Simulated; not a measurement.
# BaCaGe2: a trial structure relaxed, part 4 of 4

Where does this trial cell of BaCaGe2 go when cell and atoms are let free?

DFT PBE, scalar-relativistic, plane waves, PAW. Earlier steps stand in the parts before.

## (5) A run with other settings

File input.yaml:

```yaml
crystal:
  lattice:
    - [4.0276814653, 0.0, 0.0]
    - [0.0, 4.0276814653, 0.0]
    - [0.0, 0.0, 7.0407639117]
  atoms:
    - { symbol: Ba, position: [0.0, 0.0, 0.0] }
    - { symbol: Ca, position: [0.0, 0.0, 0.5] }
    - { symbol: Ge, position: [0.5, 0.5, 0.3192008246] }
    - { symbol: Ge, position: [0.5, 0.5, 0.6807991754] }
basis:
  ecutwfc: 420
kpoints:
  mp_grid: { grid: [12, 12, 6] }
hamiltonian:
  xc: pbe
scf:
  occupations: { method: fixed }
  max_iter: 80
output:
  forces: true
  eigenvalues: true
  stress: true
```

On the command line:

```bash
> dft run input.yaml --threads 1 --pin off --max-ram 2048MiB --backend cpu --events-out ev --progress --plain --runs-dir out
```

Standard output, cut to the lines that bear on the results:

```text
Warning: RAYON_NUM_THREADS=1 ignored (pool sized by the plan → 1); use --threads N
[...]
Pseudopotentials: kind: paw
Pseudopotential: Ba, paw, valence charge 10, recommended cutoff 420 eV (normal), Ba.paw
Pseudopotential: Ca, paw, valence charge 10, recommended cutoff 420 eV (normal), Ca.paw
Pseudopotential: Ge, paw, valence charge 14, recommended cutoff 420 eV (normal), Ge.paw
Functional definition: PBE
[...]
Crystal: 4 atoms, lattice volume = 114.217 Å³
Basis set: ecut = 420 eV, 2239 PW (Γ), exchange–correlation on 54×54×96 points (8 copies of the dense FFT grid, shifted against one another)
[...]
WARN: a fill by count may have filled part of one level: at k-index 110 the highest filled band, 7.468738 eV, and the lowest empty band, 7.468738 eV, stand 0.000e0 eV apart, within the solve's uncertainty, 3.162e-4 eV. If they are one level, whatever splits it, however little, can move [...]
SCF converged after 7 iterations
Free energy (F): -16357.990260 eV
[...]
E sigma→0 (E₀):  -16357.990260 eV
Fermi energy:    9.149810 eV
[...]
--- Forces (eV/Å), atoms counted from 1 ---
  atom   1  Ba     0.00000000    -0.00000000     0.00000000
  atom   2  Ca    -0.00000000    -0.00000000     0.00000000
  atom   3  Ge     0.00000000     0.00000000     0.36710392
  atom   4  Ge     0.00000000     0.00000000    -0.36710392
[...]
--- Stress (GPa, compression-positive) ---
        1.307775       0.000000       0.000000
        0.000000       1.307775       0.000000
        0.000000       0.000000      -1.367381
  P = ⅓ Tr σ = 0.4161 GPa (4.161 kbar)
--- Band table (eV; the first three rows and the last of 112) ---
[...]
```

Wall time 21 s (1 thread of Arm Neoverse V2, shared host); peak memory 0.54 GiB.

## (6) Can this result be trusted?

This run ends as converged, with warnings (band overlap at count, metallic iterate, unresolved pair at count). Its log warns: «a fill by count may have filled part of one level: at k-index 110 the highest filled band, 7.468738 eV, and the lowest empty band, 7.468738 eV, stand 0.000e0 eV apart ...»

In the input, scf.occupations.method is fixed; scf.occupations.width is missing. What could go wrong: fixed occupations where they can't hold. The run converged, but that does not make its result sound.

The way back: set scf.occupations.method to gaussian and scf.occupations.width to 0.1.

| run | ending | energy change | pressure (GPa) | gap (eV) | force (eV/Å) | cycles | time |
| --- | --- | --- | --- | --- | --- | --- | --- |
| step 4 | converged | 0 | 0.0 | 0.00 | 0.00 | - | 3.1 min |
| altered | converged | +103.4 meV/atom (σ→0) | 0.4 | 0.00 | 0.37 | 7 | 21 s |

Changing the smearing moves the energy by +103.4 meV/atom (σ→0 values), and the pressure goes from 0.0 to 0.4 GPa and the largest force goes from 0.00 to 0.37 eV/Å.

## (7) Second relaxation, mesh chosen anew

File input.yaml:

```yaml
crystal:
  lattice:
    - [4.0276814653, 0.0, 0.0]
    - [0.0, 4.0276814653, 0.0]
    - [0.0, 0.0, 7.0407639117]
  atoms:
    - { symbol: Ba, position: [0.0, 0.0, 0.0] }
    - { symbol: Ca, position: [0.0, 0.0, 0.5] }
    - { symbol: Ge, position: [0.5, 0.5, 0.3192008246] }
    - { symbol: Ge, position: [0.5, 0.5, 0.6807991754] }
basis:
  ecutwfc: 420
kpoints:
  mp_grid: { grid: [12, 12, 8] }
hamiltonian:
  xc: pbe
scf:
  occupations: { method: gaussian, width: 0.1 }
output:
  forces: true
  stress: true
  eigenvalues: true
relax:
  adjacent_minimum: "off"
  f_tol: 0.01
  max_steps: 80
  cell: { stress_tol: 0.05 }
```

On the command line:

```bash
> dft run input.yaml --threads 1 --pin off --max-ram 2048MiB --backend cpu --events-out ev --progress --plain --runs-dir out
```

Standard output, cut to the lines that bear on the results:

```text
Warning: RAYON_NUM_THREADS=1 ignored (pool sized by the plan → 1); use --threads N
[...]
[... 5 set-up lines as earlier in the session ...]
[...]
Crystal: 4 atoms, lattice volume = 114.217 Å³
[...]
  F+E_penalty+E_count = -16358.40814296 eV   max|allowed force component| = 3.690e-3 eV/Å   (the final SCF, on the basis selected at the relaxed cell)
  cell:  # Å, volume = 114.2168 Å³
    - [4.0276814653, 0.0, 0.0]
    - [0.0, 4.0276814653, 0.0]
    - [0.0, 0.0, 7.0407639117]
  atoms:
    - { symbol: Ba, position: [0.0, 0.0, 0.0] }
    - { symbol: Ca, position: [0.0, 0.0, 0.4999999999999999] }
    - { symbol: Ge, position: [0.5, 0.5, 0.31920082459999993] }
    - { symbol: Ge, position: [0.5, 0.5, 0.6807991753999999] }
```

Wall time 52 s (1 thread of Arm Neoverse V2, shared host); peak memory 0.63 GiB.

The steps of the relaxation:

```csv
step,energy from step 1 (eV/cell),largest force component (eV/Å),pressure (GPa),volume (Å³)
1,0.0000,0.0037,0.02,114.22
2,0.0000,0.0037,0.02,114.22
```

Step 1 is the start. Step 2 repeats the geometry before it on a plane-wave basis chosen anew for that cell, so its energy need not be comparable with the rows above.

|  | before | after | change |
| --- | --- | --- | --- |
| a (Å) | 4.028 | 4.028 | 0.0 % |
| b (Å) | 4.028 | 4.028 | 0.0 % |
| c (Å) | 7.041 | 7.041 | 0.0 % |
| volume (Å³/atom) | 28.55 | 28.55 | 0.0 % |
| shortest distance (Å) | 2.546 | 2.546 | 0.0 % |
| space group (0.01 Å) | P4/mmm | P4/mmm | same |

Forces and stress were held to the start's 16 operations: a distortion of lower symmetry was not tested.

## (8) Results

The summary covers parts 1 to 4. Changes of volume or cell count from the first structure of part 1.

```
                              quantity                                                                      value
symmetry at the end (tolerance 0.05 Å)                                               space group P4/mmm (No. 123)
                     conventional cell  a = 4.028 Å, b = 4.028 Å, c = 7.041 Å, α = 90.00°, β = 90.00°, γ = 90.00°
                                volume                                                              28.55 Å³/atom
              energy over the elements                                                              -0.51 eV/atom
                       gap on the mesh                                                               none (metal)
```

What this shows: The space group P4/mmm (No. 123) is kept, and the volume per atom grows by 5.7 % from the first guess. It lies below the elements, which doesn't yet make it stable: competing phases were not computed in this session. No finished test with a distortion of lower symmetry is shown, so the end may be a saddle point.
